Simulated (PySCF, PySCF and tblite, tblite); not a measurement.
# C8H14: conformers and averaged spectra, part 2 of 4

PySCF and tblite. Atoms count from 0. Earlier steps stand in the parts before.

## 9. Single-point energy, conformer 1: PBE0/def2-SVPD in chloroform

What the job is given:

```
{"job": {"xc": "PBE0", "basis": "def2-SVPD", "solvent": "chloroform", "kind": "sp"}, "charge": 0, "multiplicity": 1}
C      3.239648    -0.203248    -0.421081
C      2.148101     0.212628     0.222162
C      0.735530    -0.096104    -0.167202
C      0.012501    -0.882189     0.934351
C     -1.439312    -1.173392     0.571186
C     -2.199547     0.104152     0.233038
C     -1.494578     0.890150    -0.866760
C     -0.042958     1.182521    -0.503848
H      4.243689     0.061311    -0.078377
H      3.167789    -0.826917    -1.318699
H      2.264464     0.837021     1.119362
H      0.758856    -0.727796    -1.075040
H      0.045553    -0.292730     1.869614
H      0.558240    -1.817555     1.138348
H     -1.464593    -1.852182    -0.300611
H     -1.935606    -1.711339     1.395371
H     -2.270998     0.733562     1.138920
H     -3.234856    -0.130269    -0.063809
H     -1.522632     0.306503    -1.804774
H     -2.030378     1.831160    -1.072693
H     -0.013171     1.856419     0.372756
H      0.463848     1.717679    -1.323061
```

Log:

```text
coarse grid: 17368 points
cycle   1  E = -312.5825606907  dE =  7.033e-01  |g| = 4.093e-01  |ddm| = 8.078e+00
cycle   2  E = -312.5752286537  dE =  7.332e-03  |g| = 4.586e-01  |ddm| = 2.006e+00
cycle   3  E = -312.6321466982  dE = -5.692e-02  |g| = 4.851e-02  |ddm| = 9.853e-01
cycle   4  E = -312.6325731034  dE = -4.264e-04  |g| = 2.423e-02  |ddm| = 2.165e-01
cycle   5  E = -312.6327151817  dE = -1.421e-04  |g| = 7.188e-03  |ddm| = 7.025e-02
cycle   6  E = -312.6327272893  dE = -1.211e-05  |g| = 2.369e-03  |ddm| = 2.215e-02
cycle   7  E = -312.6327287220  dE = -1.433e-06  |g| = 2.006e-04  |ddm| = 5.955e-03
final grid: 164872 points
cycle   8  E = -312.6838390175  dE = -6.429e-05  |g| = 8.572e-03  |ddm| = 2.817e-01
cycle   9  E = -312.6838314104  dE =  7.607e-06  |g| = 1.017e-02  |ddm| = 4.639e-02
cycle  10  E = -312.6838590998  dE = -2.769e-05  |g| = 1.063e-03  |ddm| = 2.310e-02
cycle  11  E = -312.6838593661  dE = -2.663e-07  |g| = 3.159e-04  |ddm| = 3.574e-03
cycle  12  E = -312.6838593894  dE = -2.334e-08  |g| = 1.099e-04  |ddm| = 9.391e-04
cycle  13  E = -312.6838593922  dE = -2.780e-09  |g| = 3.359e-05  |ddm| = 4.265e-04
cycle  14  E = -312.6838593925  dE = -2.983e-10  |g| = 2.031e-06  |ddm| = 9.582e-05
converged SCF energy = -312.6838593925
```

It took 54 s on 1 thread of Intel Xeon Platinum 8259CL at 2.50GHz, shared host; peak memory 1.1 GiB.

This run: HOMO -7.30 eV, LUMO 0.36 eV; dipole 0.66 D.

## 10. Shieldings, conformer 2: wB97X-D/pcSseg-1 in chloroform

What the job is given:

```
{"job": {"xc": "wB97X-D", "basis": "pcSseg-1", "solvent": "chloroform", "kind": "nmr", "pop": false}, "charge": 0, "multiplicity": 1}
C     -1.021029    -1.970053     2.134385
C     -0.556203    -0.723693     2.034686
C     -0.382872     0.081578     0.780678
C      1.071794     0.552969     0.635308
C      1.267020     1.430941    -0.595461
C      0.790855     0.729417    -1.862593
C     -0.654424     0.263718    -1.725160
C     -0.846387    -0.616774    -0.494826
H     -1.098528    -2.466353     3.105114
H     -1.344348    -2.544099     1.261921
H     -0.246877    -0.208525     2.953823
H     -0.999724     0.995695     0.903442
H      1.721252    -0.338309     0.562857
H      1.384698     1.090875     1.545759
H      0.697813     2.369287    -0.464473
H      2.325874     1.721874    -0.689780
H      1.436467    -0.146830    -2.055175
H      0.900945     1.393347    -2.735406
H     -1.314147     1.146902    -1.645527
H     -0.972095    -0.277414    -2.631129
H     -0.267478    -1.549953    -0.620747
H     -1.903015    -0.915215    -0.398549
```

Log:

```text
coarse grid: 17368 points
cycle   1  E = -313.0457417882  dE =  1.176e+00  |g| = 2.816e-01  |ddm| = 4.045e+00
cycle   2  E = -313.0636350820  dE = -1.789e-02  |g| = 1.731e-01  |ddm| = 4.227e-01
cycle   3  E = -313.0709807559  dE = -7.346e-03  |g| = 3.681e-02  |ddm| = 1.556e-01
cycle   4  E = -313.0713357283  dE = -3.550e-04  |g| = 1.165e-02  |ddm| = 4.658e-02
cycle   5  E = -313.0713692223  dE = -3.349e-05  |g| = 2.201e-03  |ddm| = 1.131e-02
cycle   6  E = -313.0713706942  dE = -1.472e-06  |g| = 7.131e-04  |ddm| = 3.088e-03
final grid: 164872 points
cycle   7  E = -313.1271521997  dE = -2.738e-04  |g| = 4.389e-03  |ddm| = 5.677e-02
cycle   8  E = -313.1271571266  dE = -4.927e-06  |g| = 3.014e-03  |ddm| = 1.185e-02
cycle   9  E = -313.1271592049  dE = -2.078e-06  |g| = 6.397e-04  |ddm| = 2.871e-03
cycle  10  E = -313.1271593480  dE = -1.431e-07  |g| = 1.763e-04  |ddm| = 1.510e-03
cycle  11  E = -313.1271593561  dE = -8.027e-09  |g| = 5.186e-05  |ddm| = 2.262e-04
cycle  12  E = -313.1271593569  dE = -8.182e-10  |g| = 1.751e-05  |ddm| = 1.086e-04
converged SCF energy = -313.1271593569

GIAO shielding tensors (ppm)
atom      isotropic    diamagn.    paramagn.     s11        s22        s33       span
  0 C       66.457     255.092    -188.635    -47.384     77.793    168.963    216.347
  1 C       28.867     254.862    -225.995    -97.928     37.723    146.806    244.733
  2 C      143.808     248.024    -104.216    131.083    143.812    156.528     25.445
  3 C      149.601     248.644     -99.043    141.575    147.547    159.680     18.106
  4 C      156.517     246.287     -89.770    153.708    156.981    158.862      5.153
  5 C      156.972     246.731     -89.759    153.261    157.907    159.748      6.487
  6 C      157.256     245.646     -88.389    153.896    157.890    159.983      6.088
  7 C      155.181     248.327     -93.146    149.391    155.798    160.354     10.963
  8 H       26.091      27.316      -1.225     23.702     24.819     29.752      6.050
  9 H       26.154      32.136      -5.982     22.897     24.155     31.411      8.514
 10 H       25.115      30.359      -5.245     22.835     23.959     28.550      5.715
 11 H       29.742      32.901      -3.160     26.419     28.359     34.447      8.028
 12 H       30.692      32.235      -1.543     27.228     29.523     35.326      8.099
 13 H       29.715      31.589      -1.873     24.781     28.567     35.798     11.016
 14 H       30.179      30.532      -0.353     26.268     28.255     36.013      9.744
 15 H       29.774      29.056       0.718     24.704     27.679     36.938     12.234
 16 H       30.322      30.354      -0.032     26.727     28.117     36.122      9.395
 17 H       29.845      28.486       1.359     24.985     27.575     36.976     11.991
 18 H       30.184      30.583      -0.399     26.444     28.064     36.045      9.601
 19 H       29.709      29.306       0.404     24.591     27.734     36.802     12.211
 20 H       30.445      33.229      -2.784     26.424     29.684     35.227      8.803
 21 H       29.728      32.221      -2.494     24.450     29.004     35.729     11.280
```

Run time: 64 s. Hardware: 1 thread of Intel Xeon Platinum 8259CL at 2.50GHz, shared host; peak memory 1.2 GiB.

This run: HOMO -9.20 eV, LUMO 2.31 eV; dipole 0.62 D.

## 11. Single-point energy, conformer 2: PBE0/def2-SVPD in chloroform

Changed since step 10:

```diff
@@ -1,2 +1,2 @@
-{"job": {"xc": "wB97X-D", "basis": "pcSseg-1", "solvent": "chloroform", "kind": "nmr", "pop": false}, "charge": 0, "multiplicity": 1}
+{"job": {"xc": "PBE0", "basis": "def2-SVPD", "solvent": "chloroform", "kind": "sp"}, "charge": 0, "multiplicity": 1}
 C     -1.021029    -1.970053     2.134385
```

Log:

```text
coarse grid: 17368 points
cycle   1  E = -312.5811107502  dE =  7.145e-01  |g| = 4.138e-01  |ddm| = 7.688e+00
cycle   2  E = -312.5721011617  dE =  9.010e-03  |g| = 4.698e-01  |ddm| = 2.013e+00
cycle   3  E = -312.6316298071  dE = -5.953e-02  |g| = 4.514e-02  |ddm| = 9.778e-01
cycle   4  E = -312.6320095190  dE = -3.797e-04  |g| = 2.129e-02  |ddm| = 2.090e-01
cycle   5  E = -312.6321221924  dE = -1.127e-04  |g| = 5.038e-03  |ddm| = 6.870e-02
cycle   6  E = -312.6321284337  dE = -6.241e-06  |g| = 1.429e-03  |ddm| = 1.486e-02
final grid: 164872 points
cycle   7  E = -312.6829230668  dE = -7.440e-05  |g| = 9.092e-03  |ddm| = 2.628e-01
cycle   8  E = -312.6829141465  dE =  8.920e-06  |g| = 1.091e-02  |ddm| = 4.376e-02
cycle   9  E = -312.6829452455  dE = -3.110e-05  |g| = 9.170e-04  |ddm| = 2.102e-02
cycle  10  E = -312.6829454349  dE = -1.895e-07  |g| = 3.094e-04  |ddm| = 3.418e-03
cycle  11  E = -312.6829454572  dE = -2.223e-08  |g| = 1.125e-04  |ddm| = 9.384e-04
cycle  12  E = -312.6829454600  dE = -2.862e-09  |g| = 3.893e-05  |ddm| = 3.452e-04
cycle  13  E = -312.6829454604  dE = -4.039e-10  |g| = 2.487e-06  |ddm| = 9.451e-05
converged SCF energy = -312.6829454604
```

Wall time 41 s (1 thread of Intel Xeon Platinum 8259CL at 2.50GHz, shared host); peak memory 1.1 GiB.

Key values: HOMO -7.32 eV, LUMO 0.41 eV; dipole 0.69 D.

## 12. Shieldings, conformer 3: wB97X-D/pcSseg-1 in chloroform

What the job is given:

```
{"job": {"xc": "wB97X-D", "basis": "pcSseg-1", "solvent": "chloroform", "kind": "nmr", "pop": false}, "charge": 0, "multiplicity": 1}
C      2.889986     0.249106     1.029006
C      1.583758     0.346561     0.776793
C      0.841287    -0.491484    -0.224215
C     -0.237499    -1.363021     0.442557
C     -1.437762    -0.555305     0.927790
C     -2.041452     0.275051    -0.200075
C     -0.994098     1.171630    -0.852186
C      0.207090     0.363672    -1.335226
H      3.380811     0.884642     1.771216
H      3.519615    -0.474269     0.499097
H      1.000100     1.088028     1.336795
H      1.580544    -1.163743    -0.691776
H      0.208045    -1.934263     1.272693
H     -0.585503    -2.104894    -0.298810
H     -2.195797    -1.232138     1.354672
H     -1.131426     0.113657     1.751300
H     -2.886275     0.876614     0.172651
H     -2.458368    -0.405567    -0.964256
H     -1.435187     1.726213    -1.696451
H     -0.664831     1.936610    -0.127039
H      0.969864     1.026427    -1.774501
H     -0.123316    -0.314145    -2.142941
```

Log:

```text
coarse grid: 17368 points
cycle   1  E = -313.0436711790  dE =  1.153e+00  |g| = 2.807e-01  |ddm| = 4.003e+00
cycle   2  E = -313.0618019524  dE = -1.813e-02  |g| = 1.678e-01  |ddm| = 4.069e-01
cycle   3  E = -313.0687416451  dE = -6.940e-03  |g| = 3.776e-02  |ddm| = 1.617e-01
cycle   4  E = -313.0691179832  dE = -3.763e-04  |g| = 1.115e-02  |ddm| = 4.606e-02
cycle   5  E = -313.0691477055  dE = -2.972e-05  |g| = 2.670e-03  |ddm| = 1.265e-02
cycle   6  E = -313.0691496571  dE = -1.952e-06  |g| = 8.231e-04  |ddm| = 3.218e-03
final grid: 164872 points
cycle   7  E = -313.1253439996  dE = -2.968e-04  |g| = 3.878e-03  |ddm| = 6.036e-02
cycle   8  E = -313.1253488137  dE = -4.814e-06  |g| = 1.673e-03  |ddm| = 1.077e-02
cycle   9  E = -313.1253493719  dE = -5.581e-07  |g| = 8.505e-04  |ddm| = 2.306e-03
cycle  10  E = -313.1253495727  dE = -2.008e-07  |g| = 1.157e-04  |ddm| = 1.150e-03
cycle  11  E = -313.1253495766  dE = -3.863e-09  |g| = 5.583e-05  |ddm| = 2.171e-04
cycle  12  E = -313.1253495775  dE = -9.587e-10  |g| = 1.402e-05  |ddm| = 9.542e-05
converged SCF energy = -313.1253495775

GIAO shielding tensors (ppm)
atom      isotropic    diamagn.    paramagn.     s11        s22        s33       span
  0 C       63.436     253.202    -189.766    -49.028     86.012    153.324    202.352
  1 C       31.327     257.833    -226.506   -104.873     34.740    164.116    268.989
  2 C      143.333     245.239    -101.906    131.950    139.246    158.803     26.853
  3 C      150.792     246.562     -95.770    143.488    149.695    159.193     15.705
  4 C      161.800     246.814     -85.014    155.079    160.943    169.376     14.297
  5 C      156.561     246.447     -89.886    152.374    157.569    159.739      7.365
  6 C      161.785     246.813     -85.027    155.050    160.925    169.380     14.330
  7 C      151.047     246.553     -95.506    144.062    149.831    159.248     15.186
  8 H       26.078      28.586      -2.508     23.088     24.688     30.459      7.371
  9 H       25.983      30.606      -4.623     22.405     25.050     30.494      8.088
 10 H       24.621      32.485      -7.864     20.664     23.163     30.038      9.374
 11 H       29.289      33.550      -4.261     26.235     27.235     34.397      8.162
 12 H       29.996      30.797      -0.801     25.583     28.583     35.823     10.240
 13 H       29.916      31.337      -1.422     25.990     28.217     35.541      9.550
 14 H       30.043      29.070       0.973     25.078     27.716     37.334     12.257
 15 H       29.922      30.933      -1.012     26.417     28.236     35.113      8.696
 16 H       29.774      28.746       1.028     25.175     27.418     36.729     11.555
 17 H       30.232      29.988       0.245     26.558     28.108     36.030      9.472
 18 H       30.041      29.164       0.877     25.085     27.713     37.325     12.240
 19 H       29.915      30.986      -1.071     26.409     28.213     35.122      8.713
 20 H       29.994      30.854      -0.860     25.574     28.567     35.841     10.267
 21 H       29.920      31.382      -1.462     25.977     28.225     35.559      9.582
```

Run time: 61 s. Hardware: 1 thread of Intel Xeon Platinum 8259CL at 2.50GHz, shared host; peak memory 1.4 GiB.

In short: HOMO -9.16 eV, LUMO 2.22 eV; dipole 0.53 D.

## 13. Single-point energy, conformer 3: PBE0/def2-SVPD in chloroform

Changed since step 12:

```diff
@@ -1,2 +1,2 @@
-{"job": {"xc": "wB97X-D", "basis": "pcSseg-1", "solvent": "chloroform", "kind": "nmr", "pop": false}, "charge": 0, "multiplicity": 1}
+{"job": {"xc": "PBE0", "basis": "def2-SVPD", "solvent": "chloroform", "kind": "sp"}, "charge": 0, "multiplicity": 1}
 C      2.889986     0.249106     1.029006
```

Log:

```text
coarse grid: 17368 points
cycle   1  E = -312.5789351280  dE =  6.965e-01  |g| = 4.123e-01  |ddm| = 8.483e+00
cycle   2  E = -312.5695026090  dE =  9.433e-03  |g| = 4.699e-01  |ddm| = 2.106e+00
cycle   3  E = -312.6288962154  dE = -5.939e-02  |g| = 5.515e-02  |ddm| = 9.072e-01
cycle   4  E = -312.6294092413  dE = -5.130e-04  |g| = 2.969e-02  |ddm| = 2.281e-01
cycle   5  E = -312.6296149178  dE = -2.057e-04  |g| = 9.729e-03  |ddm| = 7.435e-02
cycle   6  E = -312.6296381238  dE = -2.321e-05  |g| = 2.188e-03  |ddm| = 2.591e-02
cycle   7  E = -312.6296393652  dE = -1.241e-06  |g| = 1.877e-04  |ddm| = 5.188e-03
final grid: 164872 points
cycle   8  E = -312.6806729304  dE = -7.769e-05  |g| = 8.927e-03  |ddm| = 3.927e-01
cycle   9  E = -312.6806641970  dE =  8.733e-06  |g| = 1.069e-02  |ddm| = 5.388e-02
cycle  10  E = -312.6806944919  dE = -3.029e-05  |g| = 1.263e-03  |ddm| = 2.161e-02
cycle  11  E = -312.6806948511  dE = -3.592e-07  |g| = 4.307e-04  |ddm| = 3.983e-03
cycle  12  E = -312.6806948962  dE = -4.512e-08  |g| = 1.188e-04  |ddm| = 1.273e-03
cycle  13  E = -312.6806948995  dE = -3.235e-09  |g| = 3.779e-05  |ddm| = 4.947e-04
cycle  14  E = -312.6806948998  dE = -3.790e-10  |g| = 2.714e-06  |ddm| = 1.060e-04
converged SCF energy = -312.6806948998
```

It took 63 s on 1 thread of Intel Xeon Platinum 8259CL at 2.50GHz, shared host; peak memory 1.1 GiB.

In short: HOMO -7.30 eV, LUMO 0.32 eV; dipole 0.61 D.

## 14. Shieldings, conformer 4: wB97X-D/pcSseg-1 in chloroform

What the job is given:

```
{"job": {"xc": "wB97X-D", "basis": "pcSseg-1", "solvent": "chloroform", "kind": "nmr", "pop": false}, "charge": 0, "multiplicity": 1}
C      1.380364    -1.609719     1.554778
C      1.582193    -0.968612     0.402380
C      0.596207    -0.729380    -0.710638
C     -0.861333    -1.048914    -0.364072
C     -1.487482    -0.022501     0.578382
C     -1.343142     1.396809     0.038004
C      0.113863     1.723732    -0.272245
C      0.707619     0.708475    -1.241956
H      2.193467    -1.745619     2.272629
H      0.407956    -2.028617     1.829938
H      2.589764    -0.578708     0.201444
H      0.906569    -1.402930    -1.532549
H     -0.942204    -2.064475     0.056557
H     -1.438140    -1.065200    -1.305433
H     -2.550269    -0.265199     0.741820
H     -1.000333    -0.079182     1.566124
H     -1.757743     2.123507     0.755590
H     -1.940432     1.499009    -0.887104
H      0.201622     2.741010    -0.687400
H      0.696941     1.717178     0.666204
H      1.762560     0.947608    -1.457926
H      0.171544     0.771116    -2.205377
```

Log:

```text
coarse grid: 17368 points
cycle   1  E = -313.0416670903  dE =  1.168e+00  |g| = 2.854e-01  |ddm| = 4.025e+00
cycle   2  E = -313.0591155083  dE = -1.745e-02  |g| = 1.834e-01  |ddm| = 4.277e-01
cycle   3  E = -313.0673172617  dE = -8.202e-03  |g| = 3.747e-02  |ddm| = 1.692e-01
cycle   4  E = -313.0676947713  dE = -3.775e-04  |g| = 9.408e-03  |ddm| = 4.662e-02
cycle   5  E = -313.0677169247  dE = -2.215e-05  |g| = 2.145e-03  |ddm| = 1.019e-02
cycle   6  E = -313.0677183550  dE = -1.430e-06  |g| = 4.388e-04  |ddm| = 3.050e-03
final grid: 164872 points
cycle   7  E = -313.1247259302  dE = -2.802e-04  |g| = 3.990e-03  |ddm| = 5.851e-02
cycle   8  E = -313.1247305271  dE = -4.597e-06  |g| = 2.297e-03  |ddm| = 1.109e-02
cycle   9  E = -313.1247316507  dE = -1.124e-06  |g| = 7.865e-04  |ddm| = 2.540e-03
cycle  10  E = -313.1247318346  dE = -1.839e-07  |g| = 1.591e-04  |ddm| = 1.384e-03
cycle  11  E = -313.1247318409  dE = -6.267e-09  |g| = 5.931e-05  |ddm| = 2.217e-04
cycle  12  E = -313.1247318418  dE = -9.891e-10  |g| = 1.370e-05  |ddm| = 9.768e-05
converged SCF energy = -313.1247318418

GIAO shielding tensors (ppm)
atom      isotropic    diamagn.    paramagn.     s11        s22        s33       span
  0 C       62.413     255.448    -193.036    -57.258     76.887    167.610    224.868
  1 C       30.812     256.315    -225.503    -93.247     41.700    143.983    237.230
  2 C      147.783     246.272     -98.490    135.816    151.998    155.534     19.718
  3 C      158.326     247.238     -88.912    151.830    157.690    165.457     13.627
  4 C      162.949     246.881     -83.931    155.315    162.318    171.215     15.900
  5 C      156.298     246.662     -90.365    152.348    157.948    158.598      6.250
  6 C      161.228     246.851     -85.624    155.916    161.024    166.742     10.826
  7 C      150.984     248.042     -97.058    142.189    151.614    159.148     16.959
  8 H       25.809      28.273      -2.464     22.959     24.821     29.648      6.688
  9 H       25.922      32.223      -6.300     22.372     24.439     30.956      8.584
 10 H       25.343      31.194      -5.851     22.804     24.620     28.605      5.802
 11 H       29.165      31.072      -1.907     25.689     26.086     35.720     10.031
 12 H       29.413      31.587      -2.174     25.747     27.099     35.392      9.645
 13 H       30.024      31.315      -1.291     26.183     27.877     36.013      9.830
 14 H       30.194      29.819       0.375     25.091     27.984     37.508     12.417
 15 H       29.844      32.049      -2.205     25.518     29.448     34.567      9.049
 16 H       29.898      29.245       0.653     25.137     27.609     36.948     11.811
 17 H       30.274      30.314      -0.040     26.395     28.279     36.147      9.753
 18 H       30.117      29.329       0.789     24.996     27.814     37.542     12.546
 19 H       30.184      31.182      -0.998     26.852     28.891     34.810      7.958
 20 H       29.836      31.144      -1.308     25.622     27.684     36.201     10.579
 21 H       29.932      31.469      -1.536     26.715     27.567     35.515      8.800
```

Wall time 95 s (1 thread of Intel Xeon Platinum 8259CL at 2.50GHz, shared host); peak memory 1.1 GiB.

Key values: HOMO -9.09 eV, LUMO 2.20 eV; dipole 0.49 D.

## 15. Single-point energy, conformer 4: PBE0/def2-SVPD in chloroform

Changed since step 14:

```diff
@@ -1,2 +1,2 @@
-{"job": {"xc": "wB97X-D", "basis": "pcSseg-1", "solvent": "chloroform", "kind": "nmr", "pop": false}, "charge": 0, "multiplicity": 1}
+{"job": {"xc": "PBE0", "basis": "def2-SVPD", "solvent": "chloroform", "kind": "sp"}, "charge": 0, "multiplicity": 1}
 C      1.380364    -1.609719     1.554778
```

Log:

```text
coarse grid: 17368 points
cycle   1  E = -312.5765010966  dE =  7.077e-01  |g| = 4.194e-01  |ddm| = 7.387e+00
cycle   2  E = -312.5624309462  dE =  1.407e-02  |g| = 4.952e-01  |ddm| = 1.865e+00
cycle   3  E = -312.6279363642  dE = -6.551e-02  |g| = 4.874e-02  |ddm| = 8.602e-01
cycle   4  E = -312.6283747503  dE = -4.384e-04  |g| = 2.242e-02  |ddm| = 2.074e-01
cycle   5  E = -312.6284826202  dE = -1.079e-04  |g| = 9.395e-03  |ddm| = 6.400e-02
cycle   6  E = -312.6285048676  dE = -2.225e-05  |g| = 2.092e-03  |ddm| = 2.040e-02
cycle   7  E = -312.6285059866  dE = -1.119e-06  |g| = 2.233e-04  |ddm| = 4.239e-03
final grid: 164872 points
cycle   8  E = -312.6799994820  dE = -9.961e-05  |g| = 8.742e-03  |ddm| = 2.747e-01
cycle   9  E = -312.6799913630  dE =  8.119e-06  |g| = 1.044e-02  |ddm| = 3.976e-02
cycle  10  E = -312.6800201992  dE = -2.884e-05  |g| = 1.147e-03  |ddm| = 1.817e-02
cycle  11  E = -312.6800204797  dE = -2.805e-07  |g| = 4.293e-04  |ddm| = 3.990e-03
cycle  12  E = -312.6800205235  dE = -4.379e-08  |g| = 1.391e-04  |ddm| = 1.066e-03
cycle  13  E = -312.6800205281  dE = -4.665e-09  |g| = 3.795e-05  |ddm| = 4.270e-04
cycle  14  E = -312.6800205285  dE = -3.760e-10  |g| = 2.871e-06  |ddm| = 8.493e-05
converged SCF energy = -312.6800205285
```

It took 55 s on 1 thread of Intel Xeon Platinum 8259CL at 2.50GHz, shared host; peak memory 1.1 GiB.

This run: HOMO -7.23 eV, LUMO 0.27 eV; dipole 0.56 D.

(Continued in part 3 of 4.)
